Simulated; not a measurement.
# Li2GeP6: a trial structure relaxed

The task: take a trial cell of Li2GeP6 to zero force and stress.

Computed with an electronic-structure code (DFT PBE, scalar-relativistic, plane waves, PAW, unless a step's input says otherwise).

2 further runs of the same task are left out: 1 that didn't finish, 1 set aside as unsound or not needed.

### 1 The starting structure

It takes space group R-3 (No. 148, trigonal). The conventional cell has a = 5.976 Å, b = 5.976 Å, c = 11.322 Å, α = 90.00°, β = 90.00°, γ = 120.00°. Li (site symmetry 3) has 6 P at 2.46 to 2.58 Å as nearest neighbours. Around Ge (site symmetry -3) lie 6 P at 2.28 Å. P (site symmetry 1) has 3 P at 2.23 to 2.25 Å and 1 Ge at 2.28 Å and 2 Li at 2.46 to 2.58 Å as nearest neighbours.

As a file:

```cif
data_structure
_symmetry_space_group_name_H-M 'R-3:H'
_symmetry_Int_Tables_number 148
_cell_length_a 5.9756
_cell_length_b 5.9756
_cell_length_c 11.3223
_cell_angle_alpha 90.000
_cell_angle_beta 90.000
_cell_angle_gamma 120.000
_cell_volume 350.13
loop_
_atom_site_label
_atom_site_type_symbol
_atom_site_symmetry_multiplicity
_atom_site_Wyckoff_symbol
_atom_site_fract_x
_atom_site_fract_y
_atom_site_fract_z
_atom_site_occupancy
Li1 Li 6 c 0.33333 0.66667 0.99997 1
Ge1 Ge 3 a 0.00000 0.00000 0.00000 1
P1 P 18 f 0.29274 0.30987 0.12300 1
```

The cell is invented: 4-, 6-connected net, elements by coordination, guests in its cages (R-3, No. 148). Its size is a rough estimate.

### 2 The guess as it stands, on a coarse mesh

input.yaml reads:

```yaml
crystal:
  lattice:
    - [2.98781582, 1.72501627, 3.77410518]
    - [-2.98781582, 1.72501627, 3.77410518]
    - [0.0, -3.45003254, 3.77410518]
  atoms:
    - { symbol: Li, position: [0.3333, 0.3333, 0.3333] }
    - { symbol: Li, position: [0.6667, 0.6667, 0.6667] }
    - { symbol: Ge, position: [0.0, 0.0, 0.0] }
    - { symbol: P, position: [0.4157399, 0.14013048, 0.81313237] }
    - { symbol: P, position: [0.81313237, 0.4157399, 0.14013048] }
    - { symbol: P, position: [0.14013048, 0.81313237, 0.4157399] }
    - { symbol: P, position: [0.5842601, 0.85986952, 0.18686763] }
    - { symbol: P, position: [0.18686763, 0.5842601, 0.85986952] }
    - { symbol: P, position: [0.85986952, 0.18686763, 0.5842601] }
basis:
  ecutwfc: 420
kpoints:
  mp_grid: { grid: [6, 6, 6] }
hamiltonian:
  xc: pbe
scf:
  occupations: { method: gaussian, width: 0.1 }
  lower_state_search: "off"
output:
  forces: true
  stress: true
  eigenvalues: true
```

Launch:

```console
$ dft run input.yaml --threads 1 --pin off --max-ram 2560MiB --backend cpu --events-out ev --progress --plain --runs-dir out
```

Log:

```text
Warning: RAYON_NUM_THREADS=1 ignored (pool sized by the plan → 1); use --threads N
Engine: dft, x86_64-unknown-linux-gnu
Pseudopotentials: kind: paw
Pseudopotential: Li, paw, valence charge 3, recommended cutoff 420 eV (normal), Li.paw
Pseudopotential: Ge, paw, valence charge 14, recommended cutoff 420 eV (normal), Ge.paw
Pseudopotential: P, paw, valence charge 5, recommended cutoff 420 eV (normal), P.paw
Functional definition: PBE
  parameter kappa = 0.804
  parameter beta = 0.06672455060314922
  exchange = pbe_x(kappa = kappa, mu = beta*pi^2/3)
  correlation = pbe_c(beta = beta)
Crystal: 9 atoms, lattice volume = 116.711 Å³
Basis set: ecut = 420 eV, 2305 PW (Γ), exchange–correlation on 72×72×72 points (8 copies of the dense FFT grid, shifted against one another)
Bands: 34, of which v1, the nominal top of the filled ones, is band 25 counted from 1 (24 counted from 0)
Symmetry: 6 space group operations
Space group: R-3 (ITA 148), of the structure as read, at distance tolerance 4.9e-5 Å
k-points: 40 of 216
Non-local potential: Li, projectors of the file, l = 0: 3, l = 1: 2, l = 2: 1
Non-local potential: Ge, projectors of the file, l = 0: 2, l = 1: 2, l = 2: 3, l = 3: 1
Non-local potential: P, projectors of the file, l = 0: 2, l = 1: 2, l = 2: 2
PAW form: soft (Blöchl's): semilocal exchange-correlation on the pseudo side does not see the compensation charge
PAW one-centre angular grid: Li, 110 points (default); XC on 64 Gauss nodes
PAW one-centre angular grid: Ge, 590 points (default); XC on 64 Gauss nodes
PAW one-centre angular grid: P, 110 points (default); XC on 64 Gauss nodes
Initial density: superposition of atomic densities (neutral atoms: chi_scale 0, normalization atom), corrected by the library's trained network
Initial wavefunctions: pseudopotential atomic-orbital guess
Functional: x = pbe(κ = 0.804, μ = 0.2195149727645171), c = pbe(β = 0.06672455060314922)
SCF iter   1: F=—  HF=-9235.068113 eV  |F-HF|=—  |Δ(HF+E_count)|=         —  Δρ=4.34e-3  dr2=1.87e-2  ethr=1.77e-3  ⟨swp⟩=9.9  Hψ=7974  notcnv=0  defer=4
preconditioner: auto → Kerker (q_TF=auto, 2.369 Å⁻¹)  [metal: Δε(μ)=0.019 eV  Ē_g=9.675 eV  σ=0.100 eV  W_gap=0.10  n_scr=20 (ndim 8)  ℏωp=20.6 eV  f_vac=0.000  D(μ)=3.60/eV (n_scr^D=20)]
SCF iter   2: F=—  HF=-9235.063791 eV  |F-HF|=—  |Δ(HF+E_count)|=   4.32e-3  Δρ=2.53e-3  dr2=7.05e-3  ethr=3.74e-5  ⟨swp⟩=2.0  Hψ=2411  notcnv=0  defer=5
SCF iter   3: F=—  HF=-9235.063890 eV  |F-HF|=—  |Δ(HF+E_count)|=   9.94e-5  Δρ=1.13e-3  dr2=1.04e-3  ethr=1.41e-5  ⟨swp⟩=2.0  Hψ=2190  notcnv=0  defer=5
SCF iter   4: F=—  HF=-9235.062594 eV  |F-HF|=—  |Δ(HF+E_count)|=   1.30e-3  Δρ=3.64e-4  dr2=1.59e-4  ethr=2.08e-6  ⟨swp⟩=2.0  Hψ=2117  notcnv=0  defer=5
SCF iter   5: F=—  HF=-9235.062517 eV  |F-HF|=—  |Δ(HF+E_count)|=   7.70e-5  Δρ=8.96e-5  dr2=1.17e-5  ethr=3.18e-7  ⟨swp⟩=2.0  Hψ=2179  notcnv=0  defer=5
SCF iter   6: F=—  HF=-9235.062485 eV  |F-HF|=—  |Δ(HF+E_count)|=   3.19e-5  Δρ=2.12e-5  dr2=7.16e-7  ethr=2.33e-8  ⟨swp⟩=3.0  Hψ=2318  notcnv=0  defer=5
SCF iter   7: F=-9235.062485 eV  HF=-9235.062485 eV  |F-HF|=7.15e-8  |Δ(HF+E_count)|=   4.08e-8  Δρ=8.45e-6  dr2=6.92e-8  ethr=2.00e-10  ⟨swp⟩=11.2  Hψ=6698  notcnv=0
SCF 1 converged in 7 iterations: F = -9235.062485 eV  dr2 = 6.92e-8
SCF converged after 7 iterations
Free energy (F): -9235.062485 eV
Harris-Foulkes:  -9235.062485 eV  (|F-HF|=7.15e-8)
Internal energy: -9235.044214 eV  (E = F + TS)
E sigma→0 (E₀):  -9235.053350 eV
Entropy (-TS):   -0.018271 eV (-2.030 meV/atom)
Fermi energy:    11.363960 eV
--- Per-component energies (eV) ---
  E_band       = -125.271669
  E_kinetic    = 615.408812
  E_local      = -3163.502084  (includes V_loc(G=0)·N_el)
  E_nonlocal   = 559.230322
  E_hartree    = 1362.672905
  E_xc         = -481.667716
  E_vxc        = -478.009753  (∫ρ·V_xc dr)
  E_paw        = -5478.678458  (= ΣΔE_a)
  E_vpaw       = -383.757980  (= ΣTr[D̂ρ^β])
  E_aug_tail   = 0.000431  (compensation charges beyond the density's cutoff)
  E_ewald      = -2648.508426
  E_smearing   = -0.018271  (= −TS)
  E_closure    = 0.000000  (closes the sum)
  Σ components = -9235.062485   (vs F -9235.062485, Δ=0.00e0)
--- Forces (eV/Å), atoms counted from 1 ---
  atom   1  Li    -0.00000000     0.00000000    -0.49098600
  atom   2  Li     0.00000000    -0.00000000     0.49098600
  atom   3  Ge     0.00000000    -0.00000000     0.00000000
  atom   4  P      0.65540713     0.93600102     0.26727556
  atom   5  P     -1.13830423     0.09959871     0.26727556
  atom   6  P      0.48289710    -1.03559973     0.26727556
  atom   7  P     -0.65540713    -0.93600102    -0.26727556
  atom   8  P      1.13830423    -0.09959871    -0.26727556
  atom   9  P     -0.48289710     1.03559973    -0.26727556
  max |Σ_I F_I| component: 2.22e-16 eV/Å
--- Stress (GPa, compression-positive) ---
       30.576616       0.000000       0.000000
       -0.000000      30.576616      -0.000000
        0.000000       0.000000      27.357169
  P = ⅓ Tr σ = 29.5035 GPa (295.035 kbar)
--- Band table (eV; the first three rows and the last of 40) ---
  k-point 0: bands = ["-35.0728", "-35.0695", "-13.8360", "-13.8360", "-13.7552", "-13.7552", "-13.7062", "-5.7056", "-0.6705", "-0.6705", "-0.5979", "-0.5979", "1.4370", "1.7324", "4.5399", "4.5399", "4.8400", "5.0109", "6.1075", "6.1075", "8.1911", "8.1911", "9.4379", "10.4457", "10.9849", "10.9849", "10.9956", "15.1595", "15.1595", "15.7282", "15.7282", "15.9136", "16.1508", "17.8325"]
  k-point 1: bands = ["-35.0726", "-35.0697", "-13.8360", "-13.8357", "-13.7552", "-13.7550", "-13.7061", "-5.5590", "-1.8204", "-1.1499", "-0.1304", "0.1042", "1.3599", "2.5654", "4.0200", "4.2415", "4.8531", "5.6150", "6.1971", "6.7753", "7.3935", "7.7652", "9.6040", "10.6840", "11.0691", "11.2710", "12.1115", "13.5131", "14.0639", "14.7542", "15.5718", "16.0115", "16.9990", "17.3693"]
  k-point 2: bands = ["-35.0722", "-35.0701", "-13.8362", "-13.8352", "-13.7553", "-13.7546", "-13.7061", "-5.1434", "-3.0317", "-1.4456", "-0.0993", "0.9490", "1.3936", "3.0809", "3.6899", "4.5071", "4.9740", "5.6815", "6.2995", "6.8411", "7.2555", "8.3750", "10.1328", "10.3551", "11.2385", "11.3527", "12.3172", "12.3864", "13.7801", "14.4205", "14.7156", "14.9143", "15.4689", "16.8817"]
  k-point 39: bands = ["-35.0724", "-35.0698", "-13.8348", "-13.8348", "-13.7540", "-13.7540", "-13.7060", "-4.5708", "-2.3027", "-1.3980", "-1.3980", "-0.5909", "-0.5909", "3.2689", "3.4254", "6.2769", "6.2769", "7.5172", "7.5172", "8.5179", "8.5179", "8.8450", "8.8986", "11.2570", "11.9929", "11.9929", "12.6062", "12.6062", "12.6323", "13.7201", "13.7201", "15.1828", "16.2778", "16.3798"]
```

Run time: 31 s. Hardware: 1 thread of Intel Xeon at 2.50GHz (Skylake/Cascade Lake), shared host; peak memory 0.46 GiB.

From the probe: pressure 29.5 GPa, largest force 1.17 eV/Å, gap on this mesh none (metal). A cheap, loose relaxation comes first.

(Part 1 of 3 ends here.)
